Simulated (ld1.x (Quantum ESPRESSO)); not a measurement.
# Pseudopotential generation for bromine: RRKJ, PBE

Do these settings give a usable potential? It is generated, then checked for transferability, scattering, ghosts and hardness.

The numbers are computed with ld1.x (Quantum ESPRESSO) 7.5 (PBE, scalar-relativistic, spin-unpolarised reference atom).

## (1) Settings

Typed settings, in words:

```
element                 : bromine (Br, Z = 35)
type                    : norm-conserving RRKJ (Kleinman–Bylander form)
frozen core             : [Ar]
valence charge          : 17
reference configuration : 3d10 4s2 4p5
partial waves           : 4p (bound): rc 1.25 bohr; 3d (bound): rc 0.95 bohr; 4s (bound): rc 1.35 bohr
local potential         : the s channel
core correction         : not asked for
```

The outer shells as boxes (Hund's rule for the drawing; the calculation is spin-unpolarised):

```
[Ar] core
3d [↑↓][↑↓][↑↓][↑↓][↑↓]
4s [↑↓]
4p [↑↓][↑↓][↑ ]
```

The nodes and maxima of the atom's own shells, from an earlier all-electron run, set the scale for the radii.

All-electron outer shells of the reference configuration (PBE, scalar-relativistic, ld1.x):

```csv
shell,level (eV),outermost node (bohr),outermost maximum (bohr)
3s,-238.08,0.23,0.48
3p,-173.49,0.21,0.48
3d,-66.72,–,0.43
4s,-20.13,0.67,1.41
4p,-7.86,0.70,1.66
```

## (2) Generating the potential

Input file Br.in:

```
 &input
   title='Br', zed=35., rel=1, dft='PBE', iswitch=3,
   config='[Ar] 3d10 4s2 4p5',
   nld=3, rlderiv=1.50, eminld=-7.0, emaxld=5.0, deld=0.02
 /
 &inputp
   pseudotype=2, tm=.false., rho0=0.001, lloc=0,
   nlcc=.false.,
   file_pseudopw='Br.UPF', file_wfcaegen='ae.wfc', file_wfcncgen='nc.wfc', file_beta='beta', file_chi='chi'
 /
3
4P  2  1   5.00   0.00  1.25  1.25  0.0
3D  3  2  10.00   0.00  0.95  0.95  0.0
4S  1  0   2.00   0.00  1.35  1.35  0.0
 &test
   configts(1)='3d10 4s2 4p5'
 /
```

Command:

```sh
$ ld1.x < Br.in > Br.out
```

Output in Br.out (without the banner and most projector matrices):

```text
     Program LD1 v.7.5
     --------------------------- All-electron run ----------------------------

     Br
     scalar relativistic calculation

     atomic number is 35.00
     dft =PBE   lsd =0 sic =0 latt =0  beta=0.20 tr2=1.0E-14
     Exchange-correlation= PBE
                           (   1   4   3   4   0   0   0)
     mesh =1213 r(mesh) =  98.95369 a.u. xmin = -7.00 dx = 0.01250
     1 Ry =  13.60569312 eV, c = 137.03599908

     n l     nl                  e(Ry)          e(Ha)          e(eV)
     1 0     1S 1( 2.00)      -978.8645      -489.4322    -13318.1300
     2 0     2S 1( 2.00)      -127.3806       -63.6903     -1733.1013
     2 1     2P 1( 6.00)      -112.3470       -56.1735     -1528.5587
     3 0     3S 1( 2.00)       -17.4982        -8.7491      -238.0753
     3 1     3P 1( 6.00)       -12.7514        -6.3757      -173.4923
     3 2     3D 1(10.00)        -4.9037        -2.4519       -66.7184
     4 0     4S 1( 2.00)        -1.4798        -0.7399       -20.1342
     4 1     4P 1( 5.00)        -0.5777        -0.2888        -7.8596

     final scf error:  9.2E-15 reached in  38 iterations

     Etot =   -5212.829535 Ry,   -2606.414768 Ha,  -70924.158959 eV

     Ekin =    5325.613312 Ry,    2662.806656 Ha,   72458.660419 eV
     Encl =  -12569.667307 Ry,   -6284.833654 Ha, -171019.036043 eV
     Eh   =    2215.406330 Ry,    1107.703165 Ha,   30142.138670 eV
     Exc  =    -184.181870 Ry,     -92.090935 Ha,   -2505.922004 eV

     normalization and overlap integrals

     s(1S/1S) =  1.000000  <r> =   0.0427  <r2> =    0.0025  r(max) =   0.0279
     s(2S/2S) =  1.000000  <r> =   0.1895  <r2> =    0.0424  r(max) =   0.1584
     s(2P/2P) =  1.000000  <r> =   0.1654  <r2> =    0.0335  r(max) =   0.1280
     s(3S/3S) =  1.000000  <r> =   0.5514  <r2> =    0.3498  r(max) =   0.4817
     s(3P/3P) =  1.000000  <r> =   0.5641  <r2> =    0.3728  r(max) =   0.4817
     s(3D/3D) =  1.000000  <r> =   0.5904  <r2> =    0.4326  r(max) =   0.4305
     s(4S/4S) =  1.000000  <r> =   1.6749  <r2> =    3.2214  r(max) =   1.4115
     s(4P/4P) =  1.000000  <r> =   2.1055  <r2> =    5.2358  r(max) =   1.6606

     ------------------------ End of All-electron run ------------------------

     --------------------- Generating NC pseudopotential ---------------------

      Generating local pot.: lloc=0, matching radius rcloc =   1.3500

      Wfc   4P  rcut= 1.246  Estimated cut-off energy=      108.77 Ry
      This function has    0 nodes for 0 < r <    1.246

      Wfc   3D  rcut= 0.946  Estimated cut-off energy=      264.62 Ry
      This function has    0 nodes for 0 < r <    0.946

     ------------------- End of pseudopotential generation -------------------

     [... the all-electron block is printed once more ...]


     Computing logarithmic derivative in   1.49320

       Warning: n=3, l=2 expected 0 nodes, found 1
       Setting wfc to zero for this iteration
       (This warning will only be printed once per wavefunction)

     Computing logarithmic derivative in   1.49320
     Computing the partial wave expansion
       no projector for channel:   0
     R is outside the sphere for l=    1 j= 0.00
     R is outside the sphere for l=    2 j= 0.00

     ---------------------- Testing the pseudopotential ----------------------

     Br
     scalar relativistic calculation

     atomic number is 35.00   valence charge is 17.00
     dft =PBE   lsd =0 sic =0 latt =0  beta=0.20 tr2=1.0E-14
     mesh =1213 r(mesh) =  98.95369 xmin = -7.00 dx = 0.01250

     n l     nl             e AE (Ry)        e PS (Ry)    De AE-PS (Ry)
     3 2     3D   1(10.00)       -4.90371       -4.90371        0.00000
     1 0     4S   1( 2.00)       -1.47984       -1.47985        0.00001
     2 1     4P   1( 5.00)       -0.57767       -0.57767       -0.00000

     eps = 6.7E-15  iter = 24

     Etot =   -5212.829535 Ry,   -2606.414768 Ha,  -70924.158959 eV
     Etotps =  -295.668557 Ry,    -147.834279 Ha,   -4022.775658 eV

     Ekin =     323.011528 Ry,     161.505764 Ha,    4394.795723 eV
     Encl =    -440.252111 Ry,    -220.126055 Ha,   -5989.935118 eV
     Ehrt =     249.864284 Ry,     124.932142 Ha,    3399.576764 eV
     Ecxc =     -30.442739 Ry,     -15.221369 Ha,    -414.194561 eV
     Epseu=    -397.849519 Ry,    -198.924760 Ha,   -5413.018466 eV

     ---------------------- End of pseudopotential test ----------------------
```

Run time: 1.9 s. Hardware: 1 thread of Neoverse-V1, shared host. (Generation and the later configuration tests together.)

Partial waves on a coarse radial grid (AE all-electron, PS pseudo):

| r (bohr) | 4p AE | 4p PS | 3d AE | 3d PS |
| --- | --- | --- | --- | --- |
| 0.068 | 0.1809 | 0.0061 | 0.1058 | 0.0157 |
| 0.135 | 0.1690 | 0.0232 | 0.4269 | 0.1133 |
| 0.202 | -0.0034 | 0.0488 | 0.7822 | 0.3323 |
| 0.270 | -0.1843 | 0.0803 | 1.0597 | 0.6564 |
| 0.338 | -0.2995 | 0.1134 | 1.2253 | 1.0077 |
| 0.405 | -0.3376 | 0.1448 | 1.2914 | 1.2899 |
| 0.473 | -0.3131 | 0.1737 | 1.2853 | 1.4436 |
| 0.540 | -0.2458 | 0.1992 | 1.2320 | 1.4482 |
| 0.608 | -0.1513 | 0.2236 | 1.1496 | 1.3371 |
| 0.675 | -0.0458 | 0.2487 | 1.0546 | 1.1726 |
| 0.742 | 0.0630 | 0.2775 | 0.9547 | 1.0074 |
| 0.810 | 0.1702 | 0.3130 | 0.8543 | 0.8684 |
| 0.878 | 0.2704 | 0.3560 | 0.7585 | 0.7598 |
| 0.945 | 0.3599 | 0.4052 | 0.6707 | 0.6707 |
| 1.013 | 0.4403 | 0.4600 | 0.5892 | 0.5892 |
| 1.080 | 0.5091 | 0.5156 | 0.5168 | 0.5168 |
| 1.148 | 0.5686 | 0.5698 | 0.4511 | 0.4511 |
| 1.215 | 0.6176 | 0.6176 | 0.3936 | 0.3936 |
| 1.283 | 0.6580 | 0.6580 | 0.3422 | 0.3422 |
| 1.350 | 0.6895 | 0.6895 | 0.2977 | 0.2977 |
| 1.418 | 0.7138 | 0.7138 | 0.2580 | 0.2580 |
| 1.485 | 0.7309 | 0.7309 | 0.2238 | 0.2238 |
| 1.553 | 0.7420 | 0.7420 | 0.1936 | 0.1936 |
| 1.620 | 0.7477 | 0.7477 | 0.1676 | 0.1676 |
| 1.688 | 0.7486 | 0.7486 | 0.1447 | 0.1447 |
| 1.755 | 0.7456 | 0.7456 | 0.1251 | 0.1251 |

## (3) Testing the new file in other configurations

Input file Br.test.in:

```
 &input
   title='Br', zed=35., rel=1, dft='PBE', iswitch=2,
   config='[Ar] 3d10 4s2 4p5'
 /
 &test
   file_pseudo='Br.UPF', nconf=8,
   configts(1)='3d10 4s2 4p5',
   configts(2)='3d10 4s2 4p4',
   configts(3)='3d10 4s2 4p3',
   configts(4)='3d10 4s2 4p2',
   configts(5)='3d9 4s2 4p6',
   configts(6)='3d10 4s2 4p1',
   configts(7)='3d10 4s1 4p5',
   configts(8)='3d10 4s1 4p6'
 /
```

Command:

```sh
$ ld1.x < Br.test.in > Br.test.out
```

Br.test.out, the pseudopotential blocks, each with the warnings that came before it:

```text
     Warning: n=3, l=2 expected 0 nodes, found 1
     ---------------------- Testing the pseudopotential ----------------------

     Br
     scalar relativistic calculation

     atomic number is 35.00   valence charge is 17.00
     dft =PBE   lsd =0 sic =0 latt =0  beta=0.20 tr2=1.0E-14
     mesh =1213 r(mesh) =  98.95369 xmin = -7.00 dx = 0.01250

     n l     nl             e AE (Ry)        e PS (Ry)    De AE-PS (Ry)
     3 2     3D   1(10.00)       -4.90371       -4.90371        0.00000
     1 0     4S   1( 2.00)       -1.47984       -1.47985        0.00001
     2 1     4P   1( 5.00)       -0.57767       -0.57767       -0.00000

     eps = 7.1E-15  iter = 47

     Etot =   -5212.829535 Ry,   -2606.414768 Ha,  -70924.158959 eV
     Etotps =  -295.668558 Ry,    -147.834279 Ha,   -4022.775668 eV

     Ekin =     323.011527 Ry,     161.505764 Ha,    4394.795713 eV
     Encl =    -440.252111 Ry,    -220.126056 Ha,   -5989.935124 eV
     Ehrt =     249.864284 Ry,     124.932142 Ha,    3399.576769 eV
     Ecxc =     -30.442739 Ry,     -15.221369 Ha,    -414.194562 eV
     Epseu=    -397.849519 Ry,    -198.924759 Ha,   -5413.018464 eV

     ---------------------- End of pseudopotential test ----------------------

     ---------------------- Testing the pseudopotential ----------------------

     Br
     [...]
     n l     nl             e AE (Ry)        e PS (Ry)    De AE-PS (Ry)
     3 2     3D   1(10.00)       -5.72681       -5.72729        0.00048
     1 0     4S   1( 2.00)       -2.23398       -2.23449        0.00051
     2 1     4P   1( 4.00)       -1.28406       -1.28436        0.00030

     eps = 8.7E-15  iter = 44

     Etot =   -5211.906836 Ry,   -2605.953418 Ha,  -70911.604995 eV
     Etotps =  -294.745547 Ry,    -147.372773 Ha,   -4010.217461 eV
     dEtot_ae =       0.922699 Ry
     dEtot_ps =       0.923011 Ry,   Delta E=      -0.000312 Ry

     [...]
     ---------------------- End of pseudopotential test ----------------------

     ---------------------- Testing the pseudopotential ----------------------

     Br
     [...]
     n l     nl             e AE (Ry)        e PS (Ry)    De AE-PS (Ry)
     3 2     3D   1(10.00)       -6.67274       -6.67163       -0.00111
     1 0     4S   1( 2.00)       -3.07502       -3.07601        0.00099
     2 1     4P   1( 3.00)       -2.07453       -2.07499        0.00046

     eps = 6.6E-15  iter = 37

     Etot =   -5210.233974 Ry,   -2605.116987 Ha,  -70888.844544 eV
     Etotps =  -293.071973 Ry,    -146.535986 Ha,   -3987.447324 eV
     dEtot_ae =       2.595562 Ry
     dEtot_ps =       2.596585 Ry,   Delta E=      -0.001024 Ry

     [...]
     ---------------------- End of pseudopotential test ----------------------

     ---------------------- Testing the pseudopotential ----------------------

     Br
     [...]
     n l     nl             e AE (Ry)        e PS (Ry)    De AE-PS (Ry)
     3 2     3D   1(10.00)       -7.72172       -7.71504       -0.00668  !
     1 0     4S   1( 2.00)       -3.98388       -3.98467        0.00079
     2 1     4P   1( 2.00)       -2.93163       -2.93128       -0.00035

     eps = 5.5E-15  iter = 17

     Etot =   -5207.736308 Ry,   -2603.868154 Ha,  -70854.862071 eV
     Etotps =  -290.573688 Ry,    -145.286844 Ha,   -3953.456424 eV
     dEtot_ae =       5.093227 Ry
     dEtot_ps =       5.094870 Ry,   Delta E=      -0.001643 Ry

     [...]
     ---------------------- End of pseudopotential test ----------------------

     ---------------------- Testing the pseudopotential ----------------------

     Br
     [...]
     n l     nl             e AE (Ry)        e PS (Ry)    De AE-PS (Ry)
     3 2     3D   1( 9.00)       -5.81012       -5.96463        0.15451  !
     1 0     4S   1( 2.00)       -1.64405       -1.65020        0.00616  !
     2 1     4P   1( 6.00)       -0.67360       -0.67352       -0.00009

     eps = 8.8E-15  iter = 32

     Etot =   -5208.102769 Ry,   -2604.051384 Ha,  -70859.848024 eV
     Etotps =  -290.863604 Ry,    -145.431802 Ha,   -3957.400932 eV
     dEtot_ae =       4.726767 Ry
     dEtot_ps =       4.804954 Ry,   Delta E=      -0.078188 Ry

     [...]
     ---------------------- End of pseudopotential test ----------------------

     ---------------------- Testing the pseudopotential ----------------------

     Br
     [...]
     n l     nl             e AE (Ry)        e PS (Ry)    De AE-PS (Ry)
     3 2     3D   1(10.00)       -8.86124       -8.84251       -0.01873  !
     1 0     4S   1( 2.00)       -4.94764       -4.94619       -0.00144
     2 1     4P   1( 1.00)       -3.84312       -3.83935       -0.00377

     eps = 3.2E-15  iter = 30

     Etot =   -5204.353576 Ry,   -2602.176788 Ha,  -70808.837653 eV
     Etotps =  -287.192126 Ry,    -143.596063 Ha,   -3907.447929 eV
     dEtot_ae =       8.475960 Ry
     dEtot_ps =       8.476432 Ry,   Delta E=      -0.000473 Ry

     [...]
     ---------------------- End of pseudopotential test ----------------------

     ---------------------- Testing the pseudopotential ----------------------

     Br
     [...]
     n l     nl             e AE (Ry)        e PS (Ry)    De AE-PS (Ry)
     3 2     3D   1(10.00)       -5.84170       -5.84453        0.00283
     1 0     4S   1( 1.00)       -2.29409       -2.29499        0.00091
     2 1     4P   1( 5.00)       -1.33246       -1.33306        0.00060

     eps = 1.3E-15  iter = 33

     Etot =   -5210.951055 Ry,   -2605.475528 Ha,  -70898.600937 eV
     Etotps =  -293.789465 Ry,    -146.894733 Ha,   -3997.209307 eV
     dEtot_ae =       1.878480 Ry
     dEtot_ps =       1.879093 Ry,   Delta E=      -0.000613 Ry

     [...]
     ---------------------- End of pseudopotential test ----------------------

     ---------------------- Testing the pseudopotential ----------------------

     Br
     [...]
     n l     nl             e AE (Ry)        e PS (Ry)    De AE-PS (Ry)
     3 2     3D   1(10.00)       -5.01740       -5.01872        0.00132
     1 0     4S   1( 1.00)       -1.53798       -1.53817        0.00019
     2 1     4P   1( 6.00)       -0.62168       -0.62185        0.00018

     eps = 7.5E-15  iter = 41

     Etot =   -5211.920279 Ry,   -2605.960139 Ha,  -70911.787892 eV
     Etotps =  -294.759227 Ry,    -147.379614 Ha,   -4010.403593 eV
     dEtot_ae =       0.909257 Ry
     dEtot_ps =       0.909331 Ry,   Delta E=      -0.000074 Ry

     [...]
     ---------------------- End of pseudopotential test ----------------------
```

The tests as a table, with energies relative to 3d10 4s2 4p5.

```tsv
valence configuration	charge	ΔE all-electron (eV)	error AE − PS (meV)
3d10 4s2 4p4	+1	12.554	-4.2
3d10 4s2 4p3	+2	35.314	-14
3d10 4s2 4p2	+3	69.297	-22
3d9 4s2 4p6	0	64.311	-1064
3d10 4s2 4p1	+4	115.321	-6.4
3d10 4s1 4p5	+1	25.558	-8.3
3d10 4s1 4p6	0	12.371	-1.0
```

## (4) Logarithmic derivatives

Taken from the files of the generation run. The phase is arctan(r·u′/u) with u = r·R, unwrapped, with energies in Ry. A pole is an energy at which the radial function vanishes at the test radius. The pseudo phase is shifted by a multiple of π to meet the all-electron one at the reference energy. Levels narrower than the energy grid can be missing from the poles. The last column is the largest difference on the grid between −1 and +1 Ry.

```tsv
channel	radius (bohr)	reference (Ry)	poles AE	poles PS	window around the reference with phases within 0.05 rad (Ry)	largest difference near zero (rad)
s	1.49	-1.48	none	4.67	the whole range	0.009
p	1.49	-0.58	none	none	above -6.9	0.012
d	1.49	-4.90	-4.68	-4.67	below -1.2	0.149
```

Phases (rad) along the scan:

| E (Ry) | d AE | d PS | p AE | p PS |
| --- | --- | --- | --- | --- |
| -7.00 | 1.280 | 1.289 | 1.282 | 1.335 |
| -6.48 | 1.250 | 1.262 | 1.267 | 1.301 |
| -5.96 | 1.195 | 1.210 | 1.249 | 1.275 |
| -5.44 | 1.012 | 1.036 | 1.229 | 1.249 |
| -4.92 | -1.220 | -1.220 | 1.205 | 1.221 |
| -4.40 | -1.687 | -1.678 | 1.176 | 1.189 |
| -3.88 | -1.771 | -1.756 | 1.141 | 1.152 |
| -3.36 | -1.814 | -1.795 | 1.097 | 1.106 |
| -2.84 | -1.846 | -1.822 | 1.041 | 1.048 |
| -2.32 | -1.876 | -1.845 | 0.966 | 0.972 |
| -1.80 | -1.906 | -1.868 | 0.864 | 0.867 |
| -1.28 | -1.940 | -1.891 | 0.717 | 0.719 |
| -0.76 | -1.978 | -1.915 | 0.501 | 0.501 |
| -0.24 | -2.025 | -1.943 | 0.192 | 0.193 |
| 0.28 | -2.083 | -1.974 | -0.193 | -0.187 |
| 0.80 | -2.160 | -2.010 | -0.561 | -0.549 |
| 1.32 | -2.264 | -2.054 | -0.840 | -0.824 |
| 1.84 | -2.412 | -2.107 | -1.032 | -1.014 |
| 2.36 | -2.629 | -2.174 | -1.164 | -1.145 |
| 2.88 | -2.940 | -2.259 | -1.258 | -1.238 |
| 3.40 | -3.324 | -2.370 | -1.327 | -1.307 |
| 3.92 | -3.692 | -2.519 | -1.380 | -1.360 |
| 4.44 | -3.972 | -2.716 | -1.422 | -1.402 |
| 4.96 | -4.164 | -2.968 | -1.457 | -1.436 |

## (5) Cutoff and ghost test in a Bessel basis

A separate test, outside the generator: the pseudo-atom's Hamiltonian at the reference potential is diagonalised in spherical Bessel functions j_l(qr) that vanish at 20 bohr, with q² up to the cutoff.

All-electron valence levels (Ry): 4p -0.5777, 3d -4.9037, 4s -1.4798. The lowest levels of each channel (Ry) by cutoff; the last column sums, over occupied levels, occupation times the distance from the level at 400 Ry. A positive value at high cutoff is not a bound level.

| cutoff (Ry) | p #1 | p #2 | d #1 | s #1 | f #1 | Σ f·Δε (mRy) |
| --- | --- | --- | --- | --- | --- | --- |
| 8 | -0.5510 | 0.0319 | 0.0702 | -1.2772 | 0.1178 | 50278.3 |
| 25 | -0.5918 | 0.0310 | 0.0699 | -1.4682 | 0.1178 | 49830.0 |
| 50 | -4.4188 | -0.5473 | 0.0696 | -1.4784 | 0.1178 | 49887.2 |
| 100 | -7.9512 | -0.5776 | -2.7455 | -1.4797 | 0.1178 | 21582.4 |
| 180 | -7.9585 | -0.5777 | -4.8916 | -1.4798 | 0.1178 | 120.9 |
| 260 | -7.9599 | -0.5777 | -4.9028 | -1.4799 | 0.1178 | 8.6 |
| 400 | -7.9603 | -0.5777 | -4.9037 | -1.4799 | 0.1178 | 0.0 |

The sum stays within 10 mRy from 260 Ry and within 1 mRy only somewhere over 300 Ry. The sum leaves out empty levels, which can need more. Ghost test: ghost state, bound below the all-electron valence or empty levels of the same l: p at -108.3 eV.

## (6) Summary of results

```
                                                quantity                       value
               cutoffs for 10 and 1 mRy, occupied levels      260 Ry and over 300 Ry
                                            bound ghosts             p at -108.31 eV
                            largest test error (AE − PS)  -1064 meV, for 3d9 4s2 4p6
largest phase difference near zero energy, channels read                   0.149 rad
```

A bound ghost (p) makes it unfit for use: electrons can fall into a state that the atom doesn't have. The worst unpolarised test, 3d9 4s2 4p6, is off by 1064 meV on 64.3 eV; by total energies transferability rates as poor. That test lies far up in energy; among those under 40 eV, nearer to bonding, the largest error is 14 meV. The potential is very hard: the looser tolerance needs 260 Ry. The tighter tolerance needs over 300 Ry, and converged work needs a cutoff nearer that. The slowest occupied level is 3d: taken alone it needs 260 Ry to come within 1 mRy, against 80 Ry for 4p. Near zero energy the largest phase difference among the channels read is 0.15 rad, in the d channel.
